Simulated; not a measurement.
**Al2In3Sb5: further runs on a relaxed guess**

The task, for Al2In3Sb5: see whether it has a gap, which orbitals make up the states near it and how charge is shared and repeat the electronic structure at other levels of theory.

Program: an electronic-structure code. Level of theory: DFT PBE, scalar-relativistic, plane waves, PAW, unless a step names another level. These are calculated values, not measurements.

1 further run of the same task is left out (it didn't finish). Runs told in other sessions of the task aren't counted.

## Step 1: The structure to begin with

The structure is trigonal, space group R3m (No. 160). The conventional cell has a = 4.572 Å, b = 4.572 Å, c = 56.076 Å, α = 90.00°, β = 90.00°, γ = 120.00°. Al (site symmetry 3m) is surrounded by 4 Sb at 2.69 to 2.76 Å. In (site symmetry 3m) has 4 Sb at 2.83 to 2.86 Å in its first shell of neighbours. Around In (site symmetry 3m) lie 4 Sb at 2.83 to 2.87 Å. Sb (site symmetry 3m) has 1 Al at 2.69 Å and 3 In at 2.83 Å in its first shell of neighbours. Sb (site symmetry 3m) is surrounded by 4 In at 2.83 to 2.86 Å. Around Sb (site symmetry 3m) lie 3 Al at 2.76 Å and 1 In at 2.87 Å. Only part of the 10 independent sites is listed.

Structure file:

```cif
data_structure
_symmetry_space_group_name_H-M 'P 1'
_symmetry_Int_Tables_number 1
_cell_length_a 18.8775
_cell_length_b 18.8775
_cell_length_c 18.8775
_cell_angle_alpha 13.910
_cell_angle_beta 13.910
_cell_angle_gamma 13.910
_cell_volume 338.36
loop_
_atom_site_label
_atom_site_type_symbol
_atom_site_fract_x
_atom_site_fract_y
_atom_site_fract_z
_atom_site_occupancy
Al1 Al 0.99925 0.99925 0.99925 1
Al2 Al 0.20055 0.20055 0.20055 1
In1 In 0.39888 0.39888 0.39888 1
In2 In 0.80143 0.80143 0.80143 1
In3 In 0.60020 0.60020 0.60020 1
Sb1 Sb 0.04726 0.04726 0.04726 1
Sb2 Sb 0.44982 0.44982 0.44982 1
Sb3 Sb 0.85267 0.85267 0.85267 1
Sb4 Sb 0.24855 0.24855 0.24855 1
Sb5 Sb 0.65139 0.65139 0.65139 1
```

The cell was relaxed beforehand at this level, from a generated guess; it is a trial structure. At a tolerance of 0.05 Å it has space group R3m (No. 160); it has 33.84 Å³/atom, an uncorrected energy of -0.13 eV/atom over the elements.

## Step 2: Electronic structure at the relaxed geometry

Input file input.yaml:

```yaml
crystal:
  lattice:
    - [2.2859517323, 1.3197948647, 18.6920328988]
    - [-2.2859517323, 1.3197948647, 18.6920328988]
    - [0.0, -2.6395896793, 18.6920329024]
  atoms:
    - { symbol: Al, position: [0.999253, 0.999253, 0.999253] }
    - { symbol: Al, position: [0.200554, 0.200554, 0.200554] }
    - { symbol: In, position: [0.39888, 0.39888, 0.39888] }
    - { symbol: In, position: [0.801425, 0.801425, 0.801425] }
    - { symbol: In, position: [0.600199, 0.600199, 0.600199] }
    - { symbol: Sb, position: [0.047259, 0.047259, 0.047259] }
    - { symbol: Sb, position: [0.449821, 0.449821, 0.449821] }
    - { symbol: Sb, position: [0.852671, 0.852671, 0.852671] }
    - { symbol: Sb, position: [0.248548, 0.248548, 0.248548] }
    - { symbol: Sb, position: [0.65139, 0.65139, 0.65139] }
basis:
  ecutwfc: 420
kpoints:
  mp_grid: { grid: [12, 12, 12] }
  band_path:
    path:
      - [[0.0, 0.0, 0.0], [-0.5, -0.5, -0.5], [-0.5, -0.16999026, -0.83000974]]
      - [[-0.16999026, 0.16999026, -0.5], [0.0, 0.0, -0.5], [0.0, 0.0, 0.0], [0.0, 0.33499513, -0.33499513]]
      - [[-0.33499513, 0.0, -0.66500487], [-0.5, 0.0, -0.5], [0.0, 0.0, 0.0]]
    npoints: 14
hamiltonian:
  xc: pbe
scf:
  occupations: { method: gaussian, width: 0.1 }
  n_extra_bands: 25
output:
  forces: true
  stress: true
  eigenvalues: true
  populations: true
  dos: { projected: true, de: 0.02, nscf_kmesh: { grid: [15, 15, 15] } }
  bader: true
  write_density: true
  write_potential: true
  elf: true
  volumetric_format: npy
```

Run with:

```console
$ dft run input.yaml --threads 4 --pin off --max-ram 8192MiB --backend cpu --events-out ev --progress --plain --runs-dir out
```

Output:

```text
Warning: RAYON_NUM_THREADS=4 ignored (pool sized by the plan → 4); use --threads N
basis.fft_grid_basis auto: the FFT boxes are laid along the combinations [[1, -1, 0], [0, 1, 0], [0, -1, 1]] of the cell's own vectors, 4.572, 18.877 and 4.572 Å long. The dense box has 32×128×32 points. Along the cell's own vectors, as sized, it would have 128×128×128, 16.00 times as many. Of the 6 symmetry operations that the crystal satisfies within crystal.symmetry.tolerance (time reversal apart; of a slab, those that keep its plane) the dense box along the cell's own vectors carries 6, and the one as laid loses 4 of those. basis.fft_grid_basis: typed keeps the cell's own vectors: state it where this run's energies or levels are differenced outside the engine with another run's, or held beside a run that keeps those vectors. Those combinations have planes normal to reciprocal vector 3, as the cell's own vectors have. Each planar average written beside output.write_density, output.write_potential has a row for each plane of the box: 32. The volumetric files lie along those combinations, not along the cell's own vectors: a cube or XSF file states them, and fields.json those of NumPy files.
scf.n_extra_bands = 25 over 60 filled bands (N_el = 120.0): the run solves 85 bands
Engine: dft, x86_64-unknown-linux-gnu
Pseudopotentials: kind: paw
Pseudopotential: Al, paw, valence charge 3, recommended cutoff 420 eV (normal), Al.paw
Pseudopotential: In, paw, valence charge 13, recommended cutoff 420 eV (normal), In.paw
Pseudopotential: Sb, paw, valence charge 15, recommended cutoff 420 eV (normal), Sb.paw
Functional definition: PBE
  parameter kappa = 0.804
  parameter beta = 0.06672455060314922
  exchange = pbe_x(kappa = kappa, mu = beta*pi^2/3)
  correlation = pbe_c(beta = beta)
Crystal: 10 atoms, lattice volume = 338.362 Å³
Basis set: ecut = 420 eV, 6663 PW (Γ), FFT grids on a1−a2, a2, −a2+a3, exchange–correlation on 64×256×64 points (8 copies of the dense FFT grid, shifted against one another)
Bands: 85, of which v1, the nominal top of the filled ones, is band 60 counted from 1 (59 counted from 0)
Symmetry: 6 space group operations
Space group: R3m (ITA 160), of the structure as read, at distance tolerance 7.0e-5 Å
k-points: 189 of 1728 (time reversal used)
Non-local potential: Al, projectors of the file, l = 0: 2, l = 1: 2, l = 2: 1
Non-local potential: In, projectors of the file, l = 0: 2, l = 1: 2, l = 2: 2, l = 3: 2
Non-local potential: Sb, projectors of the file, l = 0: 2, l = 1: 2, l = 2: 2, l = 3: 2
PAW form: soft (Blöchl's): semilocal exchange-correlation on the pseudo side does not see the compensation charge
PAW one-centre angular grid: Al, 110 points (default); XC on 64 Gauss nodes
PAW one-centre angular grid: In, 590 points (default); XC on 64 Gauss nodes
PAW one-centre angular grid: Sb, 590 points (default); XC on 64 Gauss nodes
Initial density: superposition of atomic densities (neutral atoms: chi_scale 0, normalization atom), corrected by the library's trained network
Initial wavefunctions: pseudopotential atomic-orbital guess
Functional: x = pbe(κ = 0.804, μ = 0.2195149727645171), c = pbe(β = 0.06672455060314922)
SCF iter   1: F=—  HF=-50292.281911 eV  |F-HF|=—  |Δ(HF+E_count)|=         —  Δρ=1.97e-3  dr2=5.31e-2  ethr=1.77e-3  ⟨swp⟩=7.7  Hψ=72907  notcnv=0  defer=1028
preconditioner: auto → Resta (q_TF=auto, 2.295 Å⁻¹)  ε∞=2.6  [insulator: Δε(μ)=0.126 eV  Ē_g=13.257 eV  σ=0.100 eV  W_gap=0.61  n_scr=72 (ndim 8)  ℏωp=16.9 eV  f_vac=0.082  D(μ)=0.06/eV (n_scr^D=0)  ε∞_Penn≈2.6]
SCF iter   2: F=—  HF=-50292.264785 eV  |F-HF|=—  |Δ(HF+E_count)|=   1.71e-2  Δρ=1.09e-3  dr2=1.17e-2  ethr=4.43e-5  ⟨swp⟩=2.0  Hψ=23598  notcnv=0  defer=1133
SCF iter   3: F=—  HF=-50292.263769 eV  |F-HF|=—  |Δ(HF+E_count)|=   1.02e-3  Δρ=4.95e-4  dr2=4.47e-3  ethr=9.76e-6  ⟨swp⟩=2.0  Hψ=14744  notcnv=0  defer=1133
SCF iter   4: F=—  HF=-50292.263883 eV  |F-HF|=—  |Δ(HF+E_count)|=   1.14e-4  Δρ=2.62e-4  dr2=1.46e-3  ethr=3.73e-6  ⟨swp⟩=2.0  Hψ=14945  notcnv=0  defer=1133
SCF iter   5: F=—  HF=-50292.263895 eV  |F-HF|=—  |Δ(HF+E_count)|=   1.17e-5  Δρ=1.33e-4  dr2=1.07e-4  ethr=1.22e-6  ⟨swp⟩=2.0  Hψ=14392  notcnv=0  defer=1133
SCF iter   6: F=—  HF=-50292.264021 eV  |F-HF|=—  |Δ(HF+E_count)|=   1.26e-4  Δρ=6.59e-5  dr2=1.91e-4  ethr=8.89e-8  ⟨swp⟩=2.0  Hψ=18902  notcnv=0  defer=1133
SCF iter   7: F=—  HF=-50292.264014 eV  |F-HF|=—  |Δ(HF+E_count)|=   6.78e-6  Δρ=3.42e-5  dr2=1.16e-5  ethr=8.89e-8  ⟨swp⟩=2.0  Hψ=14595  notcnv=0  defer=1133
SCF iter   8: F=—  HF=-50292.264119 eV  |F-HF|=—  |Δ(HF+E_count)|=   1.05e-4  Δρ=1.15e-5  dr2=7.16e-7  ethr=9.67e-9  ⟨swp⟩=2.0  Hψ=19987  notcnv=0  defer=1289
SCF iter   9: F=-50292.264121 eV  HF=-50292.264121 eV  |F-HF|=8.51e-8  |Δ(HF+E_count)|=   1.31e-6  Δρ=2.93e-6  dr2=4.75e-8  ethr=8.33e-11  ⟨swp⟩=17.8  Hψ=137633  notcnv=0
SCF 1 converged in 9 iterations: F = -50292.264121 eV  dr2 = 4.75e-8
NSCF: frozen V_eff on 101 k-points
NSCF: frozen V_eff on 344 k-points
SCF converged after 9 iterations
Free energy (F): -50292.264121 eV
Harris-Foulkes:  -50292.264121 eV  (|F-HF|=8.51e-8)
Internal energy: -50292.263767 eV  (E = F + TS)
E sigma→0 (E₀):  -50292.263944 eV
Entropy (-TS):   -0.000354 eV (-0.035 meV/atom)
Fermi energy:    6.487629 eV
--- Per-component energies (eV) ---
  E_band       = -1264.182041
  E_kinetic    = 1805.005361
  E_local      = -14422.598347  (includes V_loc(G=0)·N_el)
  E_nonlocal   = 2936.911618
  E_hartree    = 6324.892591
  E_xc         = -1413.101767
  E_vxc        = -831.315114  (∫ρ·V_xc dr)
  E_paw        = -36282.628037  (= ΣΔE_a)
  E_vpaw       = -3401.964632  (= ΣTr[D̂ρ^β])
  E_aug_tail   = 0.000065  (compensation charges beyond the density's cutoff)
  E_ewald      = -9240.745251
  E_smearing   = -0.000354  (= −TS)
  E_closure    = 0.000000  (closes the sum)
  Σ components = -50292.264121   (vs F -50292.264121, Δ=0.00e0)
--- Forces (eV/Å), atoms counted from 1 ---
  atom   1  Al     0.00000000     0.00000000     0.00016507
  atom   2  Al     0.00000000    -0.00000000    -0.00112964
  atom   3  In     0.00000000     0.00000000     0.00156631
  atom   4  In     0.00000000     0.00000000     0.00183576
  atom   5  In     0.00000000     0.00000000     0.00158340
  atom   6  Sb     0.00000000    -0.00000000    -0.00260786
  atom   7  Sb    -0.00000000    -0.00000000    -0.00103611
  atom   8  Sb     0.00000000     0.00000000     0.00201570
  atom   9  Sb     0.00000000    -0.00000000    -0.00283592
  atom  10  Sb     0.00000000     0.00000000     0.00043225
  max |Σ_I F_I| component: 1.10e-5 eV/Å
--- Stress (GPa, compression-positive) ---
       -0.002448       0.000000       0.000000
        0.000000      -0.002448      -0.000000
       -0.000000      -0.000000      -0.004428
  P = ⅓ Tr σ = -0.0031 GPa (-0.031 kbar)
--- Band table (eV; the first three rows and the last of 189) ---
  k-point 0: bands = ["-22.1501", "-22.1397", "-22.1397", "-22.1329", "-22.1286", "-22.1286", "-22.1225", "-22.1225", "-22.1115", "-22.1115", "-22.0506", "-22.0443", "-22.0443", "-22.0293", "-22.0293", "-22.0229", "-22.0229", "-22.0119", "-22.0065", "-22.0065", "-22.0019", "-22.0019", "-21.9959", "-21.9857", "-21.9857", "-8.0952", "-8.0759", "-8.0695", "-8.0695", "-8.0609", "-8.0553", "-8.0553", "-8.0435", "-8.0435", "-8.0023", "-8.0023", "-7.9889", "-7.9889", "-7.9761", "-7.9761", "-4.0909", "-3.7920", "-3.7304", "-3.0343", "-3.0096", "1.3084", "1.3861", "3.3679", "3.7119", "5.2789", "5.2789", "5.3435", "5.3435", "5.9201", "5.9201", "6.0950", "6.0950", "6.2048", "6.3972", "6.3972", "6.3989", "7.0165", "7.0566", "7.4749", "7.6477", "9.2277", "9.2277", "9.3378", "9.5674", "9.5674", "9.9547", "9.9547", "10.1374", "10.1374", "10.1725", "10.3091", "10.3091", "10.7308", "12.2015", "12.5777", "12.6023", "13.2219", "13.2219", "13.3611", "13.5045"]
  k-point 1: bands = ["-22.1500", "-22.1397", "-22.1396", "-22.1328", "-22.1286", "-22.1285", "-22.1226", "-22.1225", "-22.1115", "-22.1114", "-22.0506", "-22.0443", "-22.0443", "-22.0293", "-22.0292", "-22.0229", "-22.0228", "-22.0119", "-22.0065", "-22.0064", "-22.0019", "-22.0019", "-21.9958", "-21.9857", "-21.9857", "-8.0971", "-8.0775", "-8.0726", "-8.0680", "-8.0596", "-8.0551", "-8.0537", "-8.0426", "-8.0420", "-8.0031", "-8.0022", "-7.9896", "-7.9888", "-7.9767", "-7.9760", "-4.0382", "-3.7462", "-3.6753", "-3.0008", "-2.9582", "1.3018", "1.4115", "3.2708", "3.6321", "4.7722", "4.9285", "5.1538", "5.2712", "5.3720", "5.4414", "5.7580", "5.7612", "6.1107", "6.1670", "6.2709", "7.2229", "7.4797", "7.5003", "7.9251", "8.0574", "9.1860", "9.2648", "9.4061", "9.5075", "9.6059", "9.7710", "9.9407", "10.0833", "10.1158", "10.3759", "10.5098", "10.5595", "10.9246", "12.3623", "12.4881", "12.6360", "12.7761", "12.9548", "13.4544", "13.5680"]
  k-point 2: bands = ["-22.1497", "-22.1398", "-22.1395", "-22.1326", "-22.1286", "-22.1282", "-22.1227", "-22.1224", "-22.1115", "-22.1111", "-22.0504", "-22.0445", "-22.0442", "-22.0293", "-22.0289", "-22.0230", "-22.0225", "-22.0117", "-22.0066", "-22.0061", "-22.0020", "-22.0018", "-21.9956", "-21.9858", "-21.9856", "-8.1025", "-8.0828", "-8.0802", "-8.0641", "-8.0567", "-8.0535", "-8.0497", "-8.0397", "-8.0378", "-8.0052", "-8.0018", "-7.9915", "-7.9884", "-7.9784", "-7.9757", "-3.8834", "-3.6123", "-3.5151", "-2.8978", "-2.8203", "1.2733", "1.4452", "2.9471", "3.2448", "3.9854", "4.2539", "4.4052", "4.8988", "4.9289", "5.0416", "5.2357", "5.5006", "5.9075", "5.9131", "6.0572", "7.7427", "7.9410", "8.0715", "8.2568", "8.4739", "9.0036", "9.1990", "9.6910", "9.7468", "9.8972", "9.9161", "10.0848", "10.2712", "10.5429", "10.7092", "10.9370", "11.1385", "11.1659", "11.6520", "12.0830", "12.5934", "12.8132", "12.9953", "13.3367", "13.3521"]
  k-point 188: bands = ["-22.1501", "-22.1397", "-22.1397", "-22.1329", "-22.1286", "-22.1286", "-22.1225", "-22.1225", "-22.1115", "-22.1115", "-22.0506", "-22.0443", "-22.0443", "-22.0293", "-22.0293", "-22.0229", "-22.0229", "-22.0119", "-22.0065", "-22.0065", "-22.0019", "-22.0019", "-21.9959", "-21.9857", "-21.9857", "-8.0952", "-8.0759", "-8.0695", "-8.0695", "-8.0609", "-8.0553", "-8.0553", "-8.0435", "-8.0435", "-8.0023", "-8.0023", "-7.9889", "-7.9889", "-7.9761", "-7.9761", "-4.0217", "-3.9904", "-3.4215", "-3.3745", "-2.8442", "0.9856", "2.1447", "2.4088", "4.8783", "5.0125", "5.2638", "5.2638", "5.3683", "5.3683", "5.8562", "5.8562", "6.2126", "6.2126", "6.3312", "6.3312", "6.9032", "7.0217", "7.3508", "7.4232", "7.5185", "9.3325", "9.3325", "9.4380", "9.4380", "9.4553", "9.5900", "9.9739", "9.9739", "10.0970", "10.0970", "10.3577", "10.3577", "11.5332", "12.0702", "12.5245", "12.7273", "12.7765", "13.2125", "13.3402", "13.3746"]
--- Löwdin populations: 10 sites ---
  site symbol       q [e]
     0     Al      2.9616
     1     Al      2.9609
     2     In     13.0313
     3     In     13.0386
     4     In     13.0375
     5     Sb     14.9430
     6     Sb     14.9270
     7     Sb     14.9685
     8     Sb     14.9446
     9     Sb     14.9660
  spilling = 0.001841 (of n_electrons = 120.000000)
--- Bader charges: 10 sites ---
  site symbol  charge [e]  shift [e]
     0     Al      1.5366     0.0038
     1     Al      1.5369     0.0038
     2     In      0.4609     0.0002
     3     In      0.4508     0.0002
     4     In      0.4533     0.0002
     5     Sb     -0.7517     0.0005
     6     Sb     -0.4602     0.0003
     7     Sb     -1.2359     0.0031
     8     Sb     -0.7557     0.0005
     9     Sb     -1.2351     0.0031
  estimated error of the sums over rays = 3.2e-4 e
```

Wall time 7.4 min (4 threads of Intel Xeon Platinum 8488C (Sapphire Rapids), shared host); peak memory 6 GiB.

Site by site:

```
atom  Löwdin electrons  Bader charge (e)  Bader volume (Å³)
 Al1              2.96             +1.54               13.7
 Al2              2.96             +1.54               13.7
 In3             13.03             +0.46               28.6
 In4             13.04             +0.45               28.6
 In5             13.04             +0.45               28.5
 Sb6             14.94             -0.75               42.8
 Sb7             14.93             -0.46               41.6
 Sb8             14.97             -1.24               49.0
 Sb9             14.94             -0.76               42.8
Sb10             14.97             -1.24               49.0
```

The Löwdin counts miss 0.22 of the 120 electrons, which the atomic orbitals do not span, so they are no charges.

From bands.tsv, the levels nearest the Fermi level at the path's corners, in eV from the Fermi level:

| point | band 57 | band 58 | band 59 | band 60 | band 61 | band 62 | band 63 | band 64 |
| --- | --- | --- | --- | --- | --- | --- | --- | --- |
| Γ | -0.39 | -0.28 | -0.09 | -0.09 | -0.09 | 0.53 | 0.57 | 0.99 |
| T | -0.28 | -0.28 | -0.16 | -0.16 | 0.42 | 0.53 | 0.86 | 0.94 |
| H2 | -1.93 | -1.91 | -1.77 | -1.67 | 1.57 | 1.75 | 2.12 | 2.24 |
| H0 | -1.93 | -1.91 | -1.77 | -1.67 | 1.57 | 1.75 | 2.12 | 2.24 |
| L | -1.62 | -1.45 | -1.10 | -1.03 | 0.48 | 1.14 | 1.21 | 1.69 |
| Γ | -0.39 | -0.28 | -0.09 | -0.09 | -0.09 | 0.53 | 0.57 | 0.99 |
| S0 | -2.00 | -1.84 | -1.80 | -1.67 | 1.56 | 1.81 | 1.98 | 2.37 |
| S2 | -2.00 | -1.84 | -1.80 | -1.67 | 1.56 | 1.81 | 1.98 | 2.37 |
| F | -1.72 | -1.70 | -1.22 | -1.15 | 1.00 | 1.08 | 1.20 | 1.32 |
| Γ | -0.39 | -0.28 | -0.09 | -0.09 | -0.09 | 0.53 | 0.57 | 0.99 |

Counts of states by energy window (eV from the Fermi level), total and by projection:

```
from  to  total  Al 3s  Al 3p  In 5s  In 5p  Sb 5s  Sb 5p
  -8  -7   0.00   0.00   0.00   0.00   0.00   0.00   0.00
  -7  -6   0.00   0.00   0.00   0.00   0.00   0.00   0.00
  -6  -5   5.87   0.91   0.16   1.81   0.21   0.23   2.51
  -5  -4   2.57   0.40   0.11   0.53   0.12   0.28   1.10
  -4  -3   2.09   0.14   0.30   0.19   0.23   0.15   1.06
  -3  -2   8.56   0.12   1.40   0.18   1.62   0.15   5.02
  -2  -1   8.53   0.05   0.89   0.11   1.72   0.08   5.60
  -1   0   2.37   0.01   0.10   0.01   0.45   0.01   1.76
   0   1   0.49   0.07   0.07   0.09   0.05   0.09   0.11
   1   2   6.96   0.63   1.02   1.04   1.01   0.74   2.05
   2   3   6.10   0.42   1.05   0.53   1.34   0.56   1.58
   3   4   8.33   0.19   1.73   0.19   2.77   0.33   1.91
   4   5   8.41   0.16   1.39   0.17   2.36   0.22   2.07
   5   6   6.33   0.11   0.90   0.10   1.53   0.23   1.36
```

A further 90 or so states lie below the table's range.

The maps below are laid out on this run's own conventional cell (a, b, c = 4.572, 4.572, 56.076 Å).

Density in a lattice plane of the grid's cell (edges 4.57 and 56.08 Å, at 0.000 of the third edge), which holds Al and In and Sb.

Values in e/Å³, 12 rows by 6 columns:
```
 0.02  0.04  0.17  0.33  0.17  0.04
 0.50  0.25  0.05  0.02  0.05  0.25
 0.01  0.02  0.05  0.08  0.05  0.02
 0.86  0.37  0.14  0.09  0.14  0.37
 0.69  0.25  0.17  0.20  0.17  0.25
 0.01  0.02  0.05  0.09  0.05  0.02
 0.61  0.23  0.05  0.02  0.05  0.23
 0.01  0.03  0.14  0.26  0.14  0.03
20.73  1.26  0.17  0.09  0.17  1.26
 0.02  0.03  0.05  0.08  0.05  0.03
 0.03  0.03  0.05  0.07  0.05  0.03
 0.06  0.17  0.14  0.12  0.14  0.17
```
Columns run along the first of these edges and rows up along the second, over one cell in 6 and 12 even steps from the bottom left corner. Atoms in the plane (fractional): Al at (1.00, 1.00), Al at (1.00, 0.20), In at (1.00, 0.40), In at (0.00, 0.80), In at (1.00, 0.60), Sb at (1.00, 0.05), Sb at (1.00, 0.45), Sb at (1.00, 0.85), Sb at (1.00, 0.25), Sb at (0.00, 0.65).

ELF in the same plane.

Ten even steps from ' ' (0.00) to '@' (0.67):
```
    ::--::  
    ==##==  
  ==@@--@@==
  --******--
    ::--::  
    ++##++  
  ==@@--@@==
  --++**++--
    ::==::  
    --**--  
  ==%%--%%==
  --++**++--
    ::--::  
    ==**==  
  ==%%--%%==
**##@@##@@##
    ::--::  
    ==##==  
  ==%%--%%==
++**@@##@@**
```
Columns run along the first of these edges and rows up along the second, over one cell in 6 and 20 even steps from the bottom left corner. Atoms in the plane (fractional): Al at (1.00, 1.00), Al at (1.00, 0.20), In at (1.00, 0.40), In at (0.00, 0.80), In at (1.00, 0.60), Sb at (1.00, 0.05), Sb at (1.00, 0.45), Sb at (1.00, 0.85), Sb at (1.00, 0.25), Sb at (0.00, 0.65).

Both are smooth fields of the valence electrons: close to the nuclei they are not physical.

The highest ELF values outside the cores: 0.92 on the Al–Sb line, 1.1 Å from Al; 0.68 on the Sb–In line, 1.3 Å from Sb; 0.64 beside Sb, off the lines to its neighbours, 1.4 Å from Sb.

(Part 1 of 2 ends here.)
